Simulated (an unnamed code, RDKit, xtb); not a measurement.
# Isomers of CH11PSSi3, a sample narrowed down, part 2 of 2

A sample of isomers of CH11PSSi3 is drawn. Aim: find which of them has the lowest free energy at 298.15 K, then its properties. The sample is small against all isomers, and the most stable one of this formula need not be in it.

xtb, the unnamed code and PySCF; isolated molecules. The steps go on from the part before.

**9. Energies at the top level**

Each finalist gets a single point at CCSD(T)/def2-SVP + MP2/def2-TZVPP - MP2/def2-SVP.

c239c, CCSD(T)/def2-SVP:

Input file input.yaml:

```yaml
crystal:
  periodic: [false, false, false]
  atoms:
    - symbol: C
      position_ang: [3.125236, -1.578817, -1.315496]
    - symbol: P
      position_ang: [-1.131622, -1.260042, 3.899858]
    - symbol: S
      position_ang: [1.417213, -1.060032, 1.433175]
    - symbol: Si
      position_ang: [1.366461, -1.669086, -0.653254]
    - symbol: Si
      position_ang: [-0.729306, -0.821850, 1.695975]
    - symbol: Si
      position_ang: [-1.315199, 1.358315, 1.043630]
    - symbol: H
      position_ang: [3.149432, -1.897255, -2.377724]
    - symbol: H
      position_ang: [3.794962, -2.245882, -0.737004]
    - symbol: H
      position_ang: [3.516595, -0.544554, -1.248525]
    - symbol: H
      position_ang: [0.817492, -3.066560, -0.763143]
    - symbol: H
      position_ang: [0.447722, -0.748687, -1.415342]
    - symbol: H
      position_ang: [-1.456635, -1.862938, 0.879885]
    - symbol: H
      position_ang: [-0.591538, 2.317811, 1.950721]
    - symbol: H
      position_ang: [-2.798626, 1.588127, 1.184407]
    - symbol: H
      position_ang: [-0.913226, 1.634822, -0.380988]
    - symbol: H
      position_ang: [-0.471585, -0.045138, 4.311898]
    - symbol: H
      position_ang: [-2.423543, -0.614910, 3.856521]
basis:
  gaussian:
    orbitals: def2-SVP
correlation:
  method: ccsd_t
  frozen_orbitals: {C: 1, S: 5, H: 0, P: 5, Si: 5}
```

Launch:

```sh
$ dft run input.yaml --threads 4 --pin off --max-ram 7830MiB --events-out events.jsonl --progress --plain --runs-dir runs
```

The program printed, shortened:

```text
Warning: RAYON_NUM_THREADS=4 ignored (pool sized by the plan → 4); use --threads N
Functional definition: HF
  name "HF"
[...]
1538 factors; integrals over basis functions are off by at most 1.2e-3 eV
[...]
mean field -44867.92631758 eV, -1648.8658795984 hartree, gradient 1.8e-6 eV, S^2 0.000000; 0 other end points of the search recorded, 0 dependent functions left out
26 core orbitals not correlated: weight in the atoms' cores, before any rotation towards them, 1.000 or more for the frozen orbitals, at most 0.000 for the correlated occupied ones
reference -44867.92631758 eV, -1648.8658795984 hartree; 19, 19 occupied and 114, 114 virtual orbitals, 1538 factors
second order -19.00538608 eV of doubles, -0.00000000 eV of singles
cycle   1  -21.00046444 eV  change    -2.0e0 eV  update   1.2e-1
[...]
cycle   8  -21.82912345 eV  change   -3.1e-5 eV  update   4.5e-5
perturbative correction -0.67957357 eV, -0.0249738681 hartree
Total energy: -44890.43501461 eV, -1649.6930589571 hartree
```

It took 30 s on 4 threads of Arm Neoverse V1, shared host; peak memory 1.2 GiB.

**10. c239c at MP2/def2-TZVPP**

Input file input.yaml:

```yaml
crystal:
  periodic: [false, false, false]
  atoms:
    - {symbol: C, position_ang: [3.125236, -1.578817, -1.315496]}
    - {symbol: P, position_ang: [-1.131622, -1.260042, 3.899858]}
    - {symbol: S, position_ang: [1.417213, -1.060032, 1.433175]}
    - {symbol: Si, position_ang: [1.366461, -1.669086, -0.653254]}
    - {symbol: Si, position_ang: [-0.729306, -0.821850, 1.695975]}
    - {symbol: Si, position_ang: [-1.315199, 1.358315, 1.043630]}
    - {symbol: H, position_ang: [3.149432, -1.897255, -2.377724]}
    - {symbol: H, position_ang: [3.794962, -2.245882, -0.737004]}
    - {symbol: H, position_ang: [3.516595, -0.544554, -1.248525]}
    - {symbol: H, position_ang: [0.817492, -3.066560, -0.763143]}
    - {symbol: H, position_ang: [0.447722, -0.748687, -1.415342]}
    - {symbol: H, position_ang: [-1.456635, -1.862938, 0.879885]}
    - {symbol: H, position_ang: [-0.591538, 2.317811, 1.950721]}
    - {symbol: H, position_ang: [-2.798626, 1.588127, 1.184407]}
    - {symbol: H, position_ang: [-0.913226, 1.634822, -0.380988]}
    - {symbol: H, position_ang: [-0.471585, -0.045138, 4.311898]}
    - {symbol: H, position_ang: [-2.423543, -0.614910, 3.856521]}
basis:
  gaussian:
    orbitals: def2-TZVPP
correlation:
  method: mp2
  frozen_orbitals: {C: 1, S: 5, H: 0, P: 5, Si: 5}
```

Launch:

```sh
$ dft run input.yaml --threads 4 --pin off --max-ram 7830MiB --events-out events.jsonl --progress --plain --runs-dir runs
```

The program printed:

```text
Warning: RAYON_NUM_THREADS=4 ignored (pool sized by the plan → 4); use --threads N
[... 2 set-up lines as earlier in the session ...]
  exchange = exact_x
  correlation = 0
2232 factors; integrals over basis functions are off by at most 1.3e-3 eV
mean field evaluation 1: about -44880.3382 eV, gradient 3.0e1 eV
mean field evaluation 2: about -44880.8311 eV, gradient 3.0e1 eV
mean field evaluation 4: about -44884.4598 eV, gradient 4.2e0 eV
mean field evaluation 8: about -44884.5499 eV, gradient 2.8e-1 eV
mean field evaluation 16: about -44884.5504 eV, gradient 1.4e-6 eV
mean field -44884.55043001 eV, -1649.4768044619 hartree, gradient 1.4e-6 eV, S^2 0.000000; 0 other end points of the search recorded, 0 dependent functions left out
26 core orbitals not correlated: weight in the atoms' cores, before any rotation towards them, 1.000 or more for the frozen orbitals, at most 0.000 for the correlated occupied ones
reference -44884.55043001 eV, -1649.4768044619 hartree; 19, 19 occupied and 350, 350 virtual orbitals, 2232 factors
second order -24.23696941 eV of doubles, -0.00000000 eV of singles
Total energy: -44908.78739942 eV, -1650.3674966594 hartree
```

Wall time 15 s (4 threads of Arm Neoverse V1, shared host); peak memory 1.5 GiB.

**11. c497d at CCSD(T)/def2-SVP**

Input file input.yaml:

```yaml
basis:
  gaussian: {orbitals: def2-SVP}
crystal:
  periodic: [false, false, false]
  atoms:
    - {symbol: C, position_ang: [2.397088, 1.955529, -0.767273]}
    - {symbol: P, position_ang: [0.067283, 3.392708, 1.256788]}
    - {symbol: S, position_ang: [0.188170, -0.168799, 0.601178]}
    - {symbol: Si, position_ang: [3.635189, 1.297007, 0.513665]}
    - {symbol: Si, position_ang: [0.581300, 1.789385, -0.271079]}
    - {symbol: Si, position_ang: [0.596986, -1.406830, -1.126520]}
    - {symbol: H, position_ang: [3.643564, -0.204467, 0.522068]}
    - {symbol: H, position_ang: [5.020190, 1.782999, 0.176439]}
    - {symbol: H, position_ang: [3.282117, 1.794218, 1.889447]}
    - {symbol: H, position_ang: [2.566514, 1.422169, -1.727548]}
    - {symbol: H, position_ang: [2.599670, 3.032114, -0.957937]}
    - {symbol: H, position_ang: [-0.314900, 1.984615, -1.466562]}
    - {symbol: H, position_ang: [-1.208617, 2.793794, 1.553982]}
    - {symbol: H, position_ang: [0.734514, 2.690266, 2.323195]}
    - {symbol: H, position_ang: [2.049000, -1.349506, -1.519792]}
    - {symbol: H, position_ang: [0.240792, -2.811385, -0.734876]}
    - {symbol: H, position_ang: [-0.233795, -0.973647, -2.304352]}
magnetization: {spin_polarized: false}
correlation: {method: ccsd_t, frozen_orbitals: {C: 1, S: 5, H: 0, P: 5, Si: 5}}
```

Launch:

```sh
$ dft run input.yaml --threads 4 --pin off --max-ram 7830MiB --events-out events.jsonl --progress --plain --runs-dir runs
```

The program printed, shortened:

```text
Warning: RAYON_NUM_THREADS=4 ignored (pool sized by the plan → 4); use --threads N
[... 2 set-up lines as earlier in the session ...]
[...]
1535 factors; integrals over basis functions are off by at most 1.3e-3 eV
[...]
mean field -44867.93869563 eV, -1648.8663344833 hartree, gradient 2.4e-6 eV, S^2 0.000000; 0 other end points of the search recorded, 0 dependent functions left out
26 core orbitals not correlated: weight in the atoms' cores, before any rotation towards them, 1.000 or more for the frozen orbitals, at most 0.000 for the correlated occupied ones
reference -44867.93869563 eV, -1648.8663344833 hartree; 19, 19 occupied and 114, 114 virtual orbitals, 1535 factors
second order -19.05833127 eV of doubles, -0.00000000 eV of singles
cycle   1  -20.99654307 eV  change    -1.9e0 eV  update   1.1e-1
[...]
cycle   8  -21.83053228 eV  change   -3.1e-5 eV  update   4.3e-5
perturbative correction -0.68227999 eV, -0.0250733272 hartree
Total energy: -44890.45150790 eV, -1649.6936650745 hartree
```

Wall time 30 s (4 threads of Arm Neoverse V1, shared host); peak memory 1.2 GiB.

**12. The ranking**

Energies in kcal/mol from c497d; G adds the thermal terms to the CCSD(T)/def2-SVP + MP2/def2-TZVPP - MP2/def2-SVP energy. The columns left of the relaxed level are at the tight-binding geometries.

| label | SMILES | spin | GFN2-xTB | HF/STO-3G | r2SCAN-D4/def2-SVP | PBE-D3(BJ)/def2-SVP | HF/def2-SVP | MP2/def2-SVP | CCSD(T)/def2-SVP + MP2/def2-TZVPP - MP2/def2-SVP | G | share at equilibrium | T1 |
| --- | --- | --- | --- | --- | --- | --- | --- | --- | --- | --- | --- | --- |
| c497d | [SiH3]C[Si@H](P)S[SiH3] | singlet | 0.0 | 0.0 | 0.0 | 0.0 | 0.0 | 0.0 | 0.0 | 0.0 | 75.5 % | 0.011 |
| c239c | C[SiH2]S[Si@H]([SiH3])P | singlet | 5.8 | -4.7 | -1.1 | -2.5 | 0.3 | 1.5 | 0.3 | 0.7 | 24.5 % | 0.012 |
| c969a | CS[SiH2]P([SiH3])[SiH3] | singlet | 2.5 | 9.4 | 12.3 | 10.1 | 16.2 | 13.8 | 13.7 | 14.5 | < 0.1 % | 0.012 |

Lowest found: c497d, `[SiH3]C[Si@H](P)S[SiH3]`, a singlet. Bond lengths: C1–Si4 1.899 Å, C1–Si5 1.890 Å, P2–Si5 2.274 Å, S3–Si5 2.179 Å, S3–Si6 2.164 Å, Si4–H7 1.502 Å, Si4–H8 1.506 Å, Si4–H9 1.505 Å, C1–H10 1.111 Å, C1–H11 1.112 Å, Si5–H12 1.507 Å, P2–H13 1.440 Å, P2–H14 1.441 Å, Si6–H15 1.505 Å, Si6–H16 1.501 Å, Si6–H17 1.505 Å. Some angles: Si4–C1–Si5 114.8°, C1–Si5–P2 109.4°, C1–Si5–S3 110.9°, P2–Si5–S3 108.9°, Si5–S3–Si6 99.2°, C1–Si4–H7 110.7°, C1–Si4–H8 109.7°, C1–Si4–H9 110.4°, Si4–C1–H10 108.5°, Si4–C1–H11 109.4°.

```xyz
17

C     2.3971    1.9555   -0.7673
P     0.0673    3.3927    1.2568
S     0.1882   -0.1688    0.6012
Si    3.6352    1.2970    0.5137
Si    0.5813    1.7894   -0.2711
Si    0.5970   -1.4068   -1.1265
H     3.6436   -0.2045    0.5221
H     5.0202    1.7830    0.1764
H     3.2821    1.7942    1.8894
H     2.5665    1.4222   -1.7275
H     2.5997    3.0321   -0.9579
H    -0.3149    1.9846   -1.4666
H    -1.2086    2.7938    1.5540
H     0.7345    2.6903    2.3232
H     2.0490   -1.3495   -1.5198
H     0.2408   -2.8114   -0.7349
H    -0.2338   -0.9736   -2.3044
```

**13. Summary of results**

What follows sums up all 2 parts.

| quantity | value |
| --- | --- |
| lowest structure found | [SiH3]C[Si@H](P)S[SiH3], singlet |
| next finalist | C[SiH2]S[Si@H]([SiH3])P, singlet, 0.7 kcal/mol higher in G |
| share at equilibrium, among the finalists | 75.5 % |
| funnel | 24 starts, 23 minima at GFN2-xTB, 12 screening runs, 3 relaxed, 3 ranked |

In words: The search ends on `[SiH3]C[Si@H](P)S[SiH3]`. Its margin of 0.7 kcal/mol is inside the likely error of CCSD(T)/def2-SVP + MP2/def2-TZVPP - MP2/def2-SVP with harmonic terms (about 1.5 kcal/mol), so the order of the first two is not settled. GFN2-xTB, HF/def2-SVP and MP2/def2-SVP already put its bonding pattern lowest among the structures in one piece; HF/STO-3G, r2SCAN-D4/def2-SVP and PBE-D3(BJ)/def2-SVP favour the singlet C[SiH2]S[Si@H]([SiH3])P. 9 minima inside the window were never screened. Lowest found is not proven lowest: the search is finite, and each finalist counts with one conformer. Only 6 drawn patterns were tried, so whole families of isomers are missing, and the result ranks this sample alone.
